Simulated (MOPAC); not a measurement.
# C3H2F4 (2,3,3,3-tetrafluoropropene) at PM6-DH+

We compute a structure relaxation of C3H2F4 (2,3,3,3-tetrafluoropropene). 

The results are computed with MOPAC 23.2.5.

18 further runs of the same task are left out: 18 set aside as unsound or not needed.

## Step 1: The structure to begin with

C3H2F4 has 9 atoms, charge 0, and is taken as a singlet. SMILES: `C=C(F)C(F)(F)F`. All atoms were displaced at random from a relaxed shape. The run starts from this shape.

Bond lengths: C1–C2 1.312 Å, C2–F3 1.303 Å, C2–C4 1.501 Å, C4–F5 1.314 Å, C4–F6 1.348 Å, C4–F7 1.326 Å, C1–H8 1.072 Å, C1–H9 1.098 Å. Some angles: C1–C2–F3 122.3°, C1–C2–C4 127.0°, F3–C2–C4 110.7°, C2–C4–F5 111.1°, C2–C4–F6 109.9°, C2–C4–F7 110.7°, F5–C4–F6 108.7°, F5–C4–F7 108.8°, F6–C4–F7 107.5°, C2–C1–H8 121.6°.

## Step 2: A geometry optimisation at PM6-DH+

Contents of mol.mop:

```
PM6-DH+ DISP SINGLET GNORM=0.05 EF GRADIENTS PRECISE CYCLES=300 THREADS=1 AUX(PRECISION=6)
optimise of C3H2F4

C      0.159773    -0.949331     1.058306
C     -0.031995    -0.521577    -0.167011
F     -0.212352    -1.335578    -1.167811
C     -0.058788     0.905797    -0.632135
F     -1.213889     1.201009    -1.185076
F      0.144239     1.731684     0.413308
F      0.906617     1.130691    -1.512380
H      0.146470    -1.994319     1.297082
H      0.297499    -0.220186     1.867762
```

The run is started by

```
$ mopac mol.mop
```

mol.out:

```text
MOPAC v23.2.5
PM6-DH+ CALCULATION RESULTS
[...]
 *  GNORM      - EXIT WHEN GRADIENT NORM DROPS BELOW 0.050
[...]
           Empirical Formula: C3 H2 F4  =     9 atoms
      MOLECULAR POINT GROUP   :   Cs
[...]
 CYCLE:     1 TIME:   0.008 TIME LEFT:  2.00D  GRAD.:   173.918 HEAT: -187.1061
[...]
 CYCLE:    27 TIME:   0.008 TIME LEFT:  2.00D  GRAD.:     0.044 HEAT: -192.5145
[...]
     SCF FIELD WAS ACHIEVED
[...]
                              SUM =       -192.51562 KCAL/MOL = FINAL HEAT OF FORMATION
          TOTAL ENERGY            =      -2279.08168 EV
          ELECTRONIC ENERGY       =      -6627.00370 EV
          CORE-CORE REPULSION     =       4347.92202 EV
          COSMO AREA              =        120.71 SQUARE ANGSTROMS
          COSMO VOLUME            =        107.72 CUBIC ANGSTROMS
          GRADIENT NORM           =          0.04395          =       0.01465 PER ATOM
          IONIZATION POTENTIAL    =         11.685269 EV
          HOMO LUMO ENERGIES (EV) =        -11.685 -0.466
          NO. OF FILLED LEVELS    =         21
          MOLECULAR WEIGHT        =        114.0424         POINT GROUP:  Cs
[...]
                             CARTESIAN COORDINATES
   1    C        0.153102268    -0.997417585     1.084337406
   2    C       -0.025708619    -0.548923111    -0.153013402
   3    F       -0.213299664    -1.404931564    -1.160663288
   4    C       -0.049837117     0.889778879    -0.619920011
   5    F       -1.201574052     1.265673502    -1.194912826
   6    F        0.134620474     1.790324409     0.358690594
   7    F        0.892789360     1.194349777    -1.523862532
   8    H        0.157329505    -2.054197866     1.338852464
   9    H        0.309508811    -0.355227685     1.944295624
           Empirical Formula: C3 H2 F4  =     9 atoms
      MOLECULAR POINT GROUP   :   Cs
[...]
              NET ATOMIC CHARGES AND DIPOLE CONTRIBUTIONS
  ATOM NO.   TYPE          CHARGE      No. of ELECS.   s-Pop       p-Pop
    1          C          -0.316785        4.3168     1.12550     3.19129
    2          C           0.071655        3.9283     1.12142     2.80693
    3          F          -0.106676        7.1067     1.97035     5.13633
    4          C           0.458817        3.5412     1.16238     2.37881
    5          F          -0.158072        7.1581     1.97129     5.18678
    6          F          -0.168301        7.1683     1.97116     5.19714
    7          F          -0.158048        7.1580     1.97129     5.18676
    8          H           0.189593        0.8104     0.81041
    9          H           0.187817        0.8122     0.81218
 DIPOLE           X         Y         Z       TOTAL
 POINT-CHG.     0.306    -1.497     2.273     2.739
 HYBRID        -0.044     0.114    -0.305     0.329
 SUM            0.262    -1.382     1.968     2.419
[...]
 * JOB ENDED NORMALLY *
[...]
```

Wall time 0.16 s (1 thread of Intel Xeon Platinum 8488C (Sapphire Rapids), shared host).

Steps, from the record of the run:

```csv
step,energy from the first frame kept (eV),largest force (eV/Å)
0,0.0000,5.2748
2,-0.0965,1.3288
4,-0.1894,0.3894
6,-0.1981,1.2393
8,-0.2238,0.5468
10,-0.2300,0.2341
12,-0.2319,0.2155
14,-0.2335,0.1445
16,-0.2344,0.0593
18,-0.2345,0.0213
20,-0.2345,0.0038
22,-0.2345,0.0024
24,-0.2345,0.0037
26,-0.2345,0.0009
```

After the run. Bond lengths: C1–C2 1.328 Å, C2–F3 1.335 Å, C2–C4 1.513 Å, C4–F5 1.341 Å, C4–F6 1.343 Å, C4–F7 1.341 Å, C1–H8 1.087 Å, C1–H9 1.085 Å. Some angles: C1–C2–F3 120.4°, C1–C2–C4 127.6°, F3–C2–C4 112.0°, C2–C4–F5 114.4°, C2–C4–F6 114.3°, C2–C4–F7 114.4°, F5–C4–F6 104.0°, F5–C4–F7 104.5°, F6–C4–F7 104.0°, C2–C1–H8 123.2°.

## Step 3: Results

Level: PM6-DH+.

| quantity | value |
| --- | --- |
| total energy at the end | -83.75471 Eh |
| dipole moment | 2.42 D |
| HOMO energy | -11.69 eV |
| LUMO energy | -0.47 eV |
| HOMO–LUMO gap | 11.22 eV |
| dispersion energy | -2.16 kJ/mol |
| heat of formation | -192.5 kcal/mol |

At the final geometry: Bond lengths: C1–C2 1.328 Å, C2–F3 1.335 Å, C2–C4 1.513 Å, C4–F5 1.341 Å, C4–F6 1.343 Å, C4–F7 1.341 Å, C1–H8 1.087 Å, C1–H9 1.085 Å. Some angles: C1–C2–F3 120.4°, C1–C2–C4 127.6°, F3–C2–C4 112.0°, C2–C4–F5 114.4°, C2–C4–F6 114.3°, C2–C4–F7 114.4°, F5–C4–F6 104.0°, F5–C4–F7 104.5°, F6–C4–F7 104.0°, C2–C1–H8 123.2°. The optimisation took 26 steps and changed the energy by -0.235 eV.
